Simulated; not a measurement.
# MoC2: what a guessed cell relaxes into, part 2 of 2

Where does this trial cell of MoC2 go when cell and atoms are let free?

DFT PBE, scalar-relativistic, plane waves, PAW. Earlier steps stand in the parts before.

## (5) Final relaxation

The end of the coarse run is made exact in the group found at a tolerance of 0.06 Å and reduced to its primitive cell.

input.yaml reads:

```yaml
crystal:
  lattice:
    - [3.1197795553, 0.0, 0.0]
    - [0.0, 3.1197795553, 0.0]
    - [0.0, 0.0, 5.6366516582]
  atoms:
    - { symbol: Mo, position: [0.0, 0.0, 0.25] }
    - { symbol: Mo, position: [0.0, 0.0, 0.75] }
    - { symbol: C, position: [0.7270102747, 0.5, 0.0] }
    - { symbol: C, position: [0.2729897253, 0.5, 0.0] }
    - { symbol: C, position: [0.5, 0.7270102747, 0.5] }
    - { symbol: C, position: [0.5, 0.2729897253, 0.5] }
basis:
  ecutwfc: 420
kpoints:
  mp_grid: { grid: [12, 12, 8] }
hamiltonian:
  xc: pbe
scf:
  occupations: { method: gaussian, width: 0.1 }
output:
  forces: true
  stress: true
  eigenvalues: true
  write_density: true
  write_potential: true
  elf: true
  volumetric_format: npy
relax:
  adjacent_minimum: "off"
  f_tol: 0.01
  max_steps: 80
  cell: { stress_tol: 0.05 }
```

Command:

```sh
dft run input.yaml --threads 1 --pin off --max-ram 2560MiB --backend cpu --events-out ev --progress --plain --runs-dir out
```

The program printed:

```text
Warning: RAYON_NUM_THREADS=1 ignored (pool sized by the plan → 1); use --threads N
Engine: dft, aarch64-unknown-linux-gnu
Pseudopotentials: kind: paw
Pseudopotential: Mo, paw, valence charge 14, recommended cutoff 420 eV (normal), Mo.paw
Pseudopotential: C, paw, valence charge 4, recommended cutoff 420 eV (normal), C.paw
Functional definition: PBE
  parameter kappa = 0.804
  parameter beta = 0.06672455060314922
  exchange = pbe_x(kappa = kappa, mu = beta*pi^2/3)
  correlation = pbe_c(beta = beta)
Crystal: 6 atoms, lattice volume = 54.862 Å³
Basis set: ecut = 420 eV, 1059 PW (Γ), exchange–correlation on 48×48×80 points (8 copies of the dense FFT grid, shifted against one another)
Bands: 28, of which v1, the nominal top of the filled ones, is band 22 counted from 1 (21 counted from 0)
Symmetry: 16 space group operations
Space group: P42/mmc (ITA 131), of the structure as read, at distance tolerance 3.8e-5 Å
k-points: 140 of 1152
Non-local potential: Mo, projectors of the file, l = 0: 3, l = 1: 2, l = 2: 2, l = 3: 1
Non-local potential: C, projectors of the file, l = 0: 2, l = 1: 2, l = 2: 1
PAW form: soft (Blöchl's): semilocal exchange-correlation on the pseudo side does not see the compensation charge
PAW one-centre angular grid: Mo, 590 points (default); XC on 64 Gauss nodes
PAW one-centre angular grid: C, 110 points (default); XC on 64 Gauss nodes
Initial density: superposition of atomic densities (neutral atoms: chi_scale 0, normalization atom), corrected by the library's trained network
Initial wavefunctions: pseudopotential atomic-orbital guess
Functional: x = pbe(κ = 0.804, μ = 0.2195149727645171), c = pbe(β = 0.06672455060314922)
SCF iter   1: F=—  HF=-10909.901765 eV  |F-HF|=—  |Δ(HF+E_count)|=         —  Δρ=2.01e-2  dr2=2.60e-1  ethr=1.77e-3  ⟨swp⟩=5.6  Hψ=16911  notcnv=0
preconditioner: auto → Kerker (q_TF=auto, 2.630 Å⁻¹)  [metal: Δε(μ)=0.018 eV  Ē_g=8.733 eV  σ=0.100 eV  W_gap=0.10  n_scr=16 (ndim 8)  ℏωp=26.5 eV  f_vac=0.000  D(μ)=1.67/eV (n_scr^D=16)]
SCF iter   2: F=—  HF=-10909.860699 eV  |F-HF|=—  |Δ(HF+E_count)|=   4.11e-2  Δρ=9.37e-3  dr2=5.43e-2  ethr=5.92e-4  ⟨swp⟩=1.0  Hψ=5043  notcnv=0
SCF iter   3: F=—  HF=-10909.849166 eV  |F-HF|=—  |Δ(HF+E_count)|=   1.15e-2  Δρ=1.43e-3  dr2=7.68e-4  ethr=1.23e-4  ⟨swp⟩=2.1  Hψ=5120  notcnv=0
SCF iter   4: F=—  HF=-10909.849047 eV  |F-HF|=—  |Δ(HF+E_count)|=   1.19e-4  Δρ=2.26e-4  dr2=2.28e-5  ethr=1.74e-6  ⟨swp⟩=2.0  Hψ=5668  notcnv=0
SCF iter   5: F=—  HF=-10909.849064 eV  |F-HF|=—  |Δ(HF+E_count)|=   1.70e-5  Δρ=5.60e-5  dr2=1.72e-6  ethr=5.18e-8  ⟨swp⟩=2.6  Hψ=6586  notcnv=0  defer=33
SCF iter   6: F=-10909.849064 eV  HF=-10909.849064 eV  |F-HF|=1.94e-8  |Δ(HF+E_count)|=   3.27e-8  Δρ=1.27e-5  dr2=9.23e-8  ethr=2.27e-10  ⟨swp⟩=11.0  Hψ=27923  notcnv=0
SCF 1 converged in 6 iterations: F = -10909.849064 eV  dr2 = 9.23e-8
relax step   1: F+E_penalty+E_count = -10909.84906402 eV  Δ(F+E_penalty+E_count) = +0.000e0 eV  max|allowed force component| = 1.459e-1 eV/Å  Δτ_max = 0.0000 Å  P = -0.444 GPa  Ω = 54.862 Å³  (6 SCF iters, dr2 threshold 1.00e-7 eV, accepted)
Crystal: 6 atoms, lattice volume = 54.881 Å³
Initial density: handed on by an earlier stage of this run
Initial wavefunctions: those handed on with the density
iter 1 solved again at ethr=1.81e-6 eV; its pass at ethr=3.10e-3 eV (dr2=7.96e-4 eV) is discarded
SCF iter   1: F=—  HF=-10909.851679 eV  |F-HF|=—  |Δ(HF+E_count)|=         —  Δρ=1.25e-3  dr2=9.82e-4  ethr=1.81e-6  ⟨swp⟩=2.9  Hψ=21599  notcnv=0
preconditioner: auto → Kerker (q_TF=auto, 2.630 Å⁻¹)  [metal: Δε(μ)=0.011 eV  Ē_g=8.803 eV  σ=0.100 eV  W_gap=0.06  n_scr=16 (ndim 8)  ℏωp=26.5 eV  f_vac=0.000  D(μ)=1.71/eV (n_scr^D=16)]
SCF iter   2: F=—  HF=-10909.851508 eV  |F-HF|=—  |Δ(HF+E_count)|=   1.72e-4  Δρ=6.32e-4  dr2=2.56e-4  ethr=1.81e-6  ⟨swp⟩=1.7  Hψ=4192  notcnv=0
SCF iter   3: F=—  HF=-10909.851454 eV  |F-HF|=—  |Δ(HF+E_count)|=   5.32e-5  Δρ=1.28e-4  dr2=1.20e-5  ethr=5.82e-7  ⟨swp⟩=2.3  Hψ=5501  notcnv=0
iter 4 did not close the SCF: its close was put off for the readings that it lacked (scf_convergence_deferred on its scf_iter line)
SCF iter   4: F=-10909.851450 eV  HF=-10909.851451 eV  |F-HF|=2.01e-7  |Δ(HF+E_count)|=   3.87e-6  Δρ=2.91e-5  dr2=4.65e-7  ethr=2.73e-8  ⟨swp⟩=2.3  Hψ=5630  notcnv=0
iter 5 did not close the SCF: its close was put off for the readings that it lacked (scf_convergence_deferred on its scf_iter line)
SCF iter   5: F=-10909.851451 eV  HF=-10909.851451 eV  |F-HF|=9.04e-10  |Δ(HF+E_count)|=   4.70e-8  Δρ=4.96e-6  dr2=1.26e-8  ethr=1.06e-9  ⟨swp⟩=2.3  Hψ=5488  notcnv=0
SCF iter   6: F=-10909.851451 eV  HF=-10909.851451 eV  |F-HF|=7.28e-12  |Δ(HF+E_count)|=  8.91e-11  Δρ=1.28e-6  dr2=8.00e-10  ethr=2.86e-11  ⟨swp⟩=5.9  Hψ=22409  notcnv=0
SCF 2 converged in 6 iterations: F = -10909.851451 eV  dr2 = 8.00e-10
relax step   2: F+E_penalty+E_count = -10909.85145056 eV  Δ(F+E_penalty+E_count) = -2.387e-3 eV  max|allowed force component| = 1.644e-1 eV/Å  Δτ_max = 0.0015 Å  P = -0.715 GPa  Ω = 54.881 Å³  energy of the carried Pulay correction = -4.626e-5 eV  (6 SCF iters, dr2 threshold 6.00e-7 eV, accepted)
Crystal: 6 atoms, lattice volume = 54.800 Å³
iter 1 solved again at ethr=1.92e-7 eV; its pass at ethr=3.10e-3 eV (dr2=8.44e-5 eV) is discarded
SCF iter   1: F=—  HF=-10909.852668 eV  |F-HF|=—  |Δ(HF+E_count)|=         —  Δρ=4.81e-4  dr2=9.32e-5  ethr=1.92e-7  ⟨swp⟩=2.0  Hψ=20036  notcnv=0
preconditioner: auto → Kerker (q_TF=auto, 2.630 Å⁻¹)  [metal: Δε(μ)=0.009 eV  Ē_g=8.819 eV  σ=0.100 eV  W_gap=0.05  n_scr=16 (ndim 8)  ℏωp=26.5 eV  f_vac=0.000  D(μ)=1.69/eV (n_scr^D=16)]
SCF iter   2: F=—  HF=-10909.852666 eV  |F-HF|=—  |Δ(HF+E_count)|=   2.19e-6  Δρ=2.56e-4  dr2=2.72e-5  ethr=1.92e-7  ⟨swp⟩=1.4  Hψ=4117  notcnv=0
iter 3 did not close the SCF: its close was put off for the readings that it lacked (scf_convergence_deferred on its scf_iter line)
SCF iter   3: F=-10909.852655 eV  HF=-10909.852655 eV  |F-HF|=6.12e-8  |Δ(HF+E_count)|=   1.07e-5  Δρ=1.69e-5  dr2=1.54e-7  ethr=6.18e-8  ⟨swp⟩=2.0  Hψ=5650  notcnv=0
iter 4 did not close the SCF: its close was put off for the readings that it lacked (scf_convergence_deferred on its scf_iter line)
SCF iter   4: F=-10909.852655 eV  HF=-10909.852655 eV  |F-HF|=2.59e-9  |Δ(HF+E_count)|=   9.39e-9  Δρ=4.56e-6  dr2=9.80e-9  ethr=3.50e-10  ⟨swp⟩=2.0  Hψ=5693  notcnv=0
iter 5 did not close the SCF: its close was put off for the readings that it lacked (scf_convergence_deferred on its scf_iter line)
SCF iter   5: F=-10909.852655 eV  HF=-10909.852655 eV  |F-HF|=5.82e-11  |Δ(HF+E_count)|=  7.17e-10  Δρ=7.58e-7  dr2=2.95e-10  ethr=2.23e-11  ⟨swp⟩=2.2  Hψ=6242  notcnv=0
SCF iter   6: F=-10909.852655 eV  HF=-10909.852655 eV  |F-HF|=3.64e-12  |Δ(HF+E_count)|=  5.46e-11  Δρ=2.34e-7  dr2=2.19e-11  ethr=1.00e-12  ⟨swp⟩=4.4  Hψ=19371  notcnv=0
SCF 3 converged in 6 iterations: F = -10909.852655 eV  dr2 = 2.19e-11
relax step   3: F+E_penalty+E_count = -10909.85265514 eV  Δ(F+E_penalty+E_count) = -1.205e-3 eV  max|allowed force component| = 1.014e-1 eV/Å  Δτ_max = 0.0014 Å  P = -0.365 GPa  Ω = 54.800 Å³  energy of the carried Pulay correction = +1.495e-4 eV  (6 SCF iters, dr2 threshold 6.00e-7 eV, accepted)
[... 13 lines left out ...]
relax step   4: F+E_penalty+E_count = -10909.85340479 eV  Δ(F+E_penalty+E_count) = -7.496e-4 eV  max|allowed force component| = 5.138e-3 eV/Å  Δτ_max = 0.0023 Å  P = -0.046 GPa  Ω = 54.713 Å³  energy of the carried Pulay correction = +3.583e-4 eV  (6 SCF iters, dr2 threshold 6.00e-7 eV, accepted)
[... 16 lines left out ...]
relax step   5: F+E_penalty+E_count = -10909.85319567 eV  Δ(F+E_penalty+E_count) = +2.091e-4 eV  max|allowed force component| = 5.264e-3 eV/Å  Δτ_max = 0.0000 Å  P = -0.050 GPa  Ω = 54.713 Å³  stress off target by 8.58e-2 GPa  SCF on the basis re-selected at this cell (its energy is not comparable with the rows above)  (8 SCF iters)
[... 13 lines left out ...]
relax step   6: F+E_penalty+E_count = -10909.85323137 eV  Δ(F+E_penalty+E_count) = -3.570e-5 eV  max|allowed force component| = 2.067e-3 eV/Å  Δτ_max = 0.0000 Å  P = +0.036 GPa  Ω = 54.698 Å³  energy of the carried Pulay correction = +3.172e-5 eV  (6 SCF iters, accepted)
iter 1 solved again at ethr=8.11e-8 eV; its pass at ethr=3.10e-3 eV (dr2=3.57e-5 eV) is discarded
SCF iter   1: F=—  HF=-10909.853174 eV  |F-HF|=—  |Δ(HF+E_count)|=         —  Δρ=1.93e-6  dr2=4.10e-10  ethr=8.11e-8  ⟨swp⟩=3.4  Hψ=27000  notcnv=0
eigensolver tolerance schedule: the retry pair's looser diagonalisation over-reported the residual by 87179.90 of it (diagonalisation noise at an unbounded share of the residual, at the tolerance the schedule requests for it); recorded, not acted on — ethr = c·dr2/N_el stays at c = 1.0e-1
SCF iter   2: F=—  HF=-10909.853195 eV  |F-HF|=—  |Δ(HF+E_count)|=   2.13e-5  Δρ=9.86e-7  dr2=8.86e-11  ethr=1.00e-12  ⟨swp⟩=4.0  Hψ=11005  notcnv=0
iter 3 did not close the SCF: its close was put off for the readings that it lacked (scf_convergence_deferred on its scf_iter line)
SCF iter   3: F=-10909.853195 eV  HF=-10909.853195 eV  |F-HF|=3.27e-11  |Δ(HF+E_count)|=  1.06e-10  Δρ=4.71e-7  dr2=1.79e-11  ethr=1.00e-12  ⟨swp⟩=1.0  Hψ=3920  notcnv=0
iter 4 did not close the SCF: its close was put off for the readings that it lacked (scf_convergence_deferred on its scf_iter line)
SCF iter   4: F=-10909.853195 eV  HF=-10909.853195 eV  |F-HF|=0.00e0  |Δ(HF+E_count)|=  3.27e-11  Δρ=5.18e-8  dr2=4.17e-13  ethr=1.00e-12  ⟨swp⟩=1.0  Hψ=3920  notcnv=0
iter 5 did not close the SCF: its close was put off for the readings that it lacked (scf_convergence_deferred on its scf_iter line)
SCF iter   5: F=-10909.853195 eV  HF=-10909.853195 eV  |F-HF|=0.00e0  |Δ(HF+E_count)|=  1.82e-12  Δρ=9.00e-9  dr2=3.90e-14  ethr=1.00e-12  ⟨swp⟩=1.0  Hψ=3920  notcnv=0
iter 6 did not close the SCF: its close was put off for the readings that it lacked (scf_convergence_deferred on its scf_iter line)
SCF iter   6: F=-10909.853195 eV  HF=-10909.853195 eV  |F-HF|=0.00e0  |Δ(HF+E_count)|=  1.82e-12  Δρ=3.50e-9  dr2=6.74e-15  ethr=1.00e-12  ⟨swp⟩=1.0  Hψ=3920  notcnv=0
SCF iter   7: F=-10909.853195 eV  HF=-10909.853195 eV  |F-HF|=3.64e-12  |Δ(HF+E_count)|=    0.00e0  Δρ=5.64e-10  dr2=1.39e-16  ethr=1.00e-12  ⟨swp⟩=2.5  Hψ=11416  notcnv=0
SCF 7 converged in 7 iterations: F = -10909.853195 eV  dr2 = 1.39e-16
relax step   7: F+E_penalty+E_count = -10909.85319527 eV  Δ(F+E_penalty+E_count) = +3.610e-5 eV  max|allowed force component| = 2.054e-3 eV/Å  Δτ_max = 0.0000 Å  P = +0.035 GPa  Ω = 54.698 Å³  stress off target by 3.76e-2 GPa  SCF on the basis re-selected at this cell (its energy is not comparable with the rows above)  (7 SCF iters)
basis re-selected at this cell: Δ(F+E_penalty+E_count) = +3.610e-5 eV, ΔP = -0.001 GPa vs the last step (what re-selecting the basis moved, of the pressure what is left beyond the Pulay correction that the steps carried, after the strain that the cell walked since its last selection, with what the two solves' SCF thresholds leave and, on support functions, any second-order correction that the steps lacked; it is no measure of the basis error at this ecutwfc). This SCF's stress stands 3.76e-2 GPa from its target on what of the cell is left free (relax.cell.stress_tol is 5.00e-2 GPa) and its largest allowed force component is 2.05e-3 eV/Å (relax.f_tol is 1.00e-2 eV/Å): within both
SCF converged after 7 iterations
Free energy (F): -10909.853195 eV
Harris-Foulkes:  -10909.853195 eV  (|F-HF|=3.64e-12)
Internal energy: -10909.844831 eV  (E = F + TS)
E sigma→0 (E₀):  -10909.849013 eV
Entropy (-TS):   -0.008364 eV (-1.394 meV/atom)
Fermi energy:    18.125879 eV
--- Per-component energies (eV) ---
  E_band       = -65.905300
  E_kinetic    = 1242.605468
  E_local      = -1971.222043  (includes V_loc(G=0)·N_el)
  E_nonlocal   = 392.600692
  E_hartree    = 640.133473
  E_xc         = -560.109139
  E_vxc        = -697.821471  (∫ρ·V_xc dr)
  E_paw        = -6797.846436  (= ΣΔE_a)
  E_vpaw       = -312.335078  (= ΣTr[D̂ρ^β])
  E_aug_tail   = 0.000186  (compensation charges beyond the density's cutoff)
  E_ewald      = -3856.007031
  E_smearing   = -0.008364  (= −TS)
  E_closure    = 0.000000  (closes the sum)
  Σ components = -10909.853195   (vs F -10909.853195, Δ=0.00e0)
--- Forces (eV/Å), atoms counted from 1 ---
  atom   1  Mo     0.00000000     0.00000000     0.00000000
  atom   2  Mo     0.00000000     0.00000000     0.00000000
  atom   3  C      0.00205428     0.00000000     0.00000000
  atom   4  C     -0.00205428    -0.00000000     0.00000000
  atom   5  C     -0.00000000     0.00205428     0.00000000
  atom   6  C      0.00000000    -0.00205428     0.00000000
  max |Σ_I F_I| component: 1.11e-16 eV/Å
--- Stress (GPa, compression-positive) ---
        0.037628       0.000000       0.000000
        0.000000       0.037628       0.000000
        0.000000       0.000000       0.031169
  P = ⅓ Tr σ = 0.0355 GPa (0.355 kbar)
--- Band table (eV; the first three rows and the last of 140) ---
  k-point 0: bands = ["-43.4079", "-43.3251", "-18.1373", "-17.3485", "-17.3485", "-17.3228", "-17.2534", "-17.2534", "0.4977", "2.3380", "8.5921", "8.8063", "8.9186", "11.4769", "11.4769", "12.7063", "14.3309", "14.9632", "14.9632", "16.3566", "17.0172", "17.2523", "18.2204", "18.2204", "18.9575", "20.5658", "21.5541", "22.2554"]
  k-point 1: bands = ["-43.4048", "-43.3283", "-18.1079", "-17.3555", "-17.3450", "-17.3450", "-17.2569", "-17.2569", "0.5555", "2.2464", "8.5709", "8.9098", "9.0031", "11.5190", "11.5190", "12.5793", "14.3561", "14.8345", "14.8345", "16.2620", "17.0651", "17.3163", "18.3709", "18.3709", "18.8232", "20.3479", "21.7495", "21.9891"]
  k-point 2: bands = ["-43.3959", "-43.3373", "-18.0235", "-17.4480", "-17.3351", "-17.3351", "-17.2671", "-17.2671", "0.7231", "2.0009", "8.5929", "8.8793", "9.4698", "11.6293", "11.6293", "12.1911", "14.4775", "14.5389", "14.5389", "15.9926", "17.2072", "17.5317", "18.5000", "18.7426", "18.7426", "19.7966", "21.4070", "21.4070"]
  k-point 139: bands = ["-43.3152", "-43.3152", "-17.6404", "-17.6404", "-17.6076", "-17.6076", "-17.5797", "-17.5797", "3.7040", "3.7040", "4.5893", "4.5893", "11.3002", "11.3002", "12.8202", "12.8202", "13.4072", "13.4072", "15.0197", "15.0197", "19.3372", "19.3372", "19.8803", "19.8803", "20.4070", "20.4070", "20.6903", "20.6903"]
--- Relaxed structure (5 steps of the walk, 5 accepted, 2 SCFs on fresh bases) ---
  F+E_penalty+E_count = -10909.85319527 eV   max|allowed force component| = 2.054e-3 eV/Å   (the final SCF, on the basis selected at the relaxed cell)
  cell:  # Å, volume = 54.6983 Å³
    - [3.107592327063384, 7.906386856139931e-35, 0.0]
    - [7.906386856139931e-35, 3.107592327063384, 0.0]
    - [0.0, 0.0, 5.6640289592590864]
  atoms:
    - { symbol: Mo, position: [1.0860164088393086e-20, 2.316835005523859e-20, 0.24999999999999997] }
    - { symbol: Mo, position: [1.0860164088393083e-20, 2.316835005523859e-20, 0.7499999999999999] }
    - { symbol: C, position: [0.7286576272448776, 0.5, -5.6946631356503444e-36] }
    - { symbol: C, position: [0.27134237275512235, 0.5, -5.6946631356503444e-36] }
    - { symbol: C, position: [0.5, 0.7286576272448776, 0.49999999999999994] }
    - { symbol: C, position: [0.5, 0.27134237275512235, 0.49999999999999994] }
```

It took 80 s on 1 thread of Arm Neoverse V2, shared host; peak memory 0.45 GiB.

Step by step:

| step | energy from step 1 (eV/cell) | largest force component (eV/Å) | pressure (GPa) | volume (Å³) |
| --- | --- | --- | --- | --- |
| 1 | 0.0000 | 0.1459 | -0.44 | 54.86 |
| 2 | -0.0024 | 0.1644 | -0.72 | 54.88 |
| 3 | -0.0036 | 0.1014 | -0.36 | 54.80 |
| 4 | -0.0043 | 0.0051 | -0.05 | 54.71 |
| 5 | -0.0041 | 0.0053 | -0.05 | 54.71 |
| 6 | -0.0042 | 0.0021 | 0.04 | 54.70 |
| 7 | -0.0041 | 0.0021 | 0.04 | 54.70 |

Step 1 is the start. Steps 5, 7 each repeat the geometry before them on a plane-wave basis chosen anew, so the energy can jump there without any move.

|  | before | after | change |
| --- | --- | --- | --- |
| a (Å) | 3.120 | 3.108 | -0.4 % |
| b (Å) | 3.120 | 3.108 | -0.4 % |
| c (Å) | 5.637 | 5.664 | +0.5 % |
| volume (Å³/atom) | 9.14 | 9.12 | -0.3 % |
| shortest distance (Å) | 1.416 | 1.421 | +0.3 % |
| space group (0.01 Å) | P4_2/mmc | P4_2/mmc | same |

Forces and stress were held to the start's 16 operations: a distortion of lower symmetry was not tested.

Density in a lattice plane of the grid's cell (edges 3.11 and 5.66 Å, at 0.000 of the third edge), which holds Mo.

Ten even steps from '0' (0.11 e/Å³) to '9' (6.47 e/Å³):
```
00000000000000
11100000000011
65310000000135
99731000001379
99841000001489
99731000001379
65310000000135
21100000000011
00000011100000
00000011100000
00000011100000
21100000000011
65310000000135
99731000001379
99841000001489
99731000001379
65310000000135
11100000000011
00000000000000
00000000000000
```
Columns run along the first of these edges and rows up along the second, over one cell in 14 and 20 even steps from the bottom left corner. Atoms in the plane (fractional): Mo at (0.00, 0.25), Mo at (0.00, 0.75).

ELF in the same plane.

Ten even steps from '0' (0.06) to '9' (0.74):
```
22221100011222
65321100011235
99852112112589
78984123214898
36984223224896
78973123213798
99741234321479
55312456542135
11124677764211
22235678765322
11124677764211
55312456542135
99741234321479
78973123213798
36984223224896
78984123214898
99852112112589
65321100011235
22221100011222
22332100012332
```
Columns run along the first of these edges and rows up along the second, over one cell in 14 and 20 even steps from the bottom left corner. Atoms in the plane (fractional): Mo at (0.00, 0.25), Mo at (0.00, 0.75).

Both are smooth fields of the valence electrons: close to the nuclei they are not physical.

Maxima of ELF outside the ion cores: 0.89 on the C–C line, 0.7 Å from C; 0.78 in the shell around C, 0.7 Å from C; 0.77 beside C, off the lines to its neighbours, 0.7 Å from C.

## (6) Changed: dispersion d4

input.yaml reads:

```yaml
crystal:
  lattice:
    - [3.1075923271, 0.0, 0.0]
    - [0.0, 3.1075923271, 0.0]
    - [0.0, 0.0, 5.6640289593]
  atoms:
    - { symbol: Mo, position: [0.0, 0.0, 0.25] }
    - { symbol: Mo, position: [0.0, 0.0, 0.75] }
    - { symbol: C, position: [0.7286576272, 0.5, 0.0] }
    - { symbol: C, position: [0.2713423728, 0.5, 0.0] }
    - { symbol: C, position: [0.5, 0.7286576272, 0.5] }
    - { symbol: C, position: [0.5, 0.2713423728, 0.5] }
basis:
  ecutwfc: 420
kpoints:
  mp_grid: { grid: [12, 12, 8] }
hamiltonian:
  xc: pbe
  dispersion: d4
scf:
  occupations: { method: gaussian, width: 0.1 }
output:
  forces: true
  eigenvalues: true
  stress: true
```

Command:

```sh
dft run input.yaml --threads 1 --pin off --max-ram 2560MiB --backend cpu --events-out ev --progress --plain --runs-dir out
```

The program printed, shortened:

```text
Warning: RAYON_NUM_THREADS=1 ignored (pool sized by the plan → 1); use --threads N
[...]
Pseudopotentials: kind: paw
Pseudopotential: Mo, paw, valence charge 14, recommended cutoff 420 eV (normal), Mo.paw
Pseudopotential: C, paw, valence charge 4, recommended cutoff 420 eV (normal), C.paw
Functional definition: PBE
[...]
Crystal: 6 atoms, lattice volume = 54.698 Å³
[...]
  atom   3  C      0.02396091     0.00000000     0.00000000
  atom   4  C     -0.02396091     0.00000000     0.00000000
  atom   5  C      0.00000000     0.02396091     0.00000000
  atom   6  C      0.00000000    -0.02396091     0.00000000
[...]
--- Stress (GPa, compression-positive) ---
       -6.087272       0.000000       0.000000
        0.000000      -6.087272       0.000000
        0.000000       0.000000      -6.270597
  P = ⅓ Tr σ = -6.1484 GPa (-61.484 kbar)
--- Band table (eV; the first three rows and the last of 140) ---
[...]
```

Run time: 12 s. Hardware: 1 thread of Arm Neoverse V2, shared host; peak memory 0.42 GiB.

| run | ending | energy change | pressure (GPa) | gap (eV) | force (eV/Å) | cycles | time |
| --- | --- | --- | --- | --- | --- | --- | --- |
| step 5 | converged | 0 | 0.0 | 0.00 | 0.00 | - | 80 s |
| variant | converged | -368.3 meV/atom (offset of the dispersion model) | -6.1 | 0.00 | 0.02 | 6 | 12 s |

Changing the dispersion term moves the energy by -368.3 meV/atom, and the pressure goes from 0.0 to -6.1 GPa and the largest force goes from 0.00 to 0.02 eV/Å. The dispersion term adds attraction between atoms and pulls the pressure down.

## (7) Summary of results

This closing draws on all 2 parts. Changes of volume or cell count from the first structure of part 1.

```
                              quantity                                                                      value
symmetry at the end (tolerance 0.05 Å)                                             space group P4_2/mmc (No. 131)
                     conventional cell  a = 3.108 Å, b = 3.108 Å, c = 5.664 Å, α = 90.00°, β = 90.00°, γ = 90.00°
                                volume                                                               9.12 Å³/atom
              energy over the elements                                                              +1.00 eV/atom
                       gap on the mesh                                                               none (metal)
```

The space group P4_2/mmc (No. 131) is kept, and the volume per atom shrinks by 42.4 % from the first guess. With a positive formation energy it can't be a ground state. No finished test with a distortion of lower symmetry is shown, so the end may be a saddle point. Other magnetic orders were not searched.
